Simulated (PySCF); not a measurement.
**CaH (SMILES [CaH]): U-wB97X-V/STO-3G**

What is the vertical doublet–quartet gap of CaH at U-wB97X-V/STO-3G? 

The results are computed with PySCF 2.14.0.

11 further runs of the same task are left out: 11 set aside as unsound or not needed.

### 1 Starting point

The species is CaH (2 atoms), meant as a doublet with charge 0. As SMILES, `[CaH]`. Geometry: a GFN2-xTB relaxation, a rough one for these elements and not checked as a minimum.

Bond lengths: Ca1–H2 2.030 Å.

### 2 A single-point energy at U-wB97X-V/STO-3G

Contents of run.py:

```python
# CaH
from pyscf import gto, dft

molecule = gto.Mole()
molecule.atom = '''
Ca     0.000000     0.000000     0.000000
H      0.000000     0.000000     2.029880
'''
molecule.spin = 1
molecule.max_memory = 1860
molecule.verbose = 3
molecule.basis = 'sto-3g'
molecule.charge = 0
molecule.build()

mf = dft.UKS(molecule)
mf.xc = 'wb97x-v'
mf.conv_tol = 1e-10
mf.grids.level = 5
mf.nlcgrids.level = 1
mf.kernel()
if not mf.converged:
    mf = mf.newton().run(mf.mo_coeff, mf.mo_occ)

e_final = mf.e_tot
print('E(%s) = %.9f' % ('WB97X-V', e_final))
```

Run with:

```bash
$ OMP_NUM_THREADS=1 python run.py
```

Output:

```text
WARN: HOMO -0.0833718275283435 >= LUMO -0.0833718275283428

converged SCF energy = -671.16335836495  <S^2> = 0.75925604  2S+1 = 2.0092347
E(WB97X-V) = -671.163358365
```

It took 5.1 s on 1 thread of Intel Xeon Platinum 8488C (Sapphire Rapids), shared host; peak memory 0.16 GiB.

### 3 The quartet, same level

Contents of job.py:

```python
from pyscf import gto, dft

system = gto.Mole()
system.atom = [
    ('Ca', (0.000000, 0.000000, 0.000000)),
    ('H', (0.000000, 0.000000, 2.029880)),
]
system.max_memory = 1860
system.basis = 'sto-3g'
system.verbose = 3
system.spin = 3
system.build()

myscf = dft.UKS(system, xc='wb97x-v')
myscf.grids.level = 5
myscf.conv_tol = 1e-10
myscf.nlcgrids.level = 1
myscf.kernel()
if not myscf.converged:
    myscf = myscf.newton().run(myscf.mo_coeff, myscf.mo_occ)

e_tot = myscf.e_tot
print('Final energy', e_tot)
```

Run with:

```bash
$ OMP_NUM_THREADS=1 python job.py
```

Output:

```text
WARN: HOMO 0.117141033842862 >= LUMO -0.337612088774705

converged SCF energy = -670.966993662259  <S^2> = 3.750074  2S+1 = 4.000037
Final energy -670.966993662259
```

It took 4.5 s on 1 thread of Intel Xeon Platinum 8488C (Sapphire Rapids), shared host; peak memory 0.16 GiB.

### 4 Summary of results

Level: U-wB97X-V/STO-3G.

```
                                        quantity          value
                           doublet: total energy  -671.16336 Eh
                          doublet: dipole moment         1.62 D
     doublet: HOMO energy (highest over α and β)       -4.24 eV
      doublet: LUMO energy (lowest over α and β)        2.28 eV
                                   doublet: ⟨S²⟩          0.759
                           quartet: total energy  -670.96699 Eh
                          quartet: dipole moment         2.70 D
     quartet: HOMO energy (highest over α and β)       -1.60 eV
      quartet: LUMO energy (lowest over α and β)        0.15 eV
                                   quartet: ⟨S²⟩          3.750
vertical energy of the quartet above the doublet       5.343 eV
```

What this shows: At this shape the quartet lies 5.34 eV (516 kJ/mol) above the doublet. In a minimal basis such a difference can be off by several eV, whatever the method.
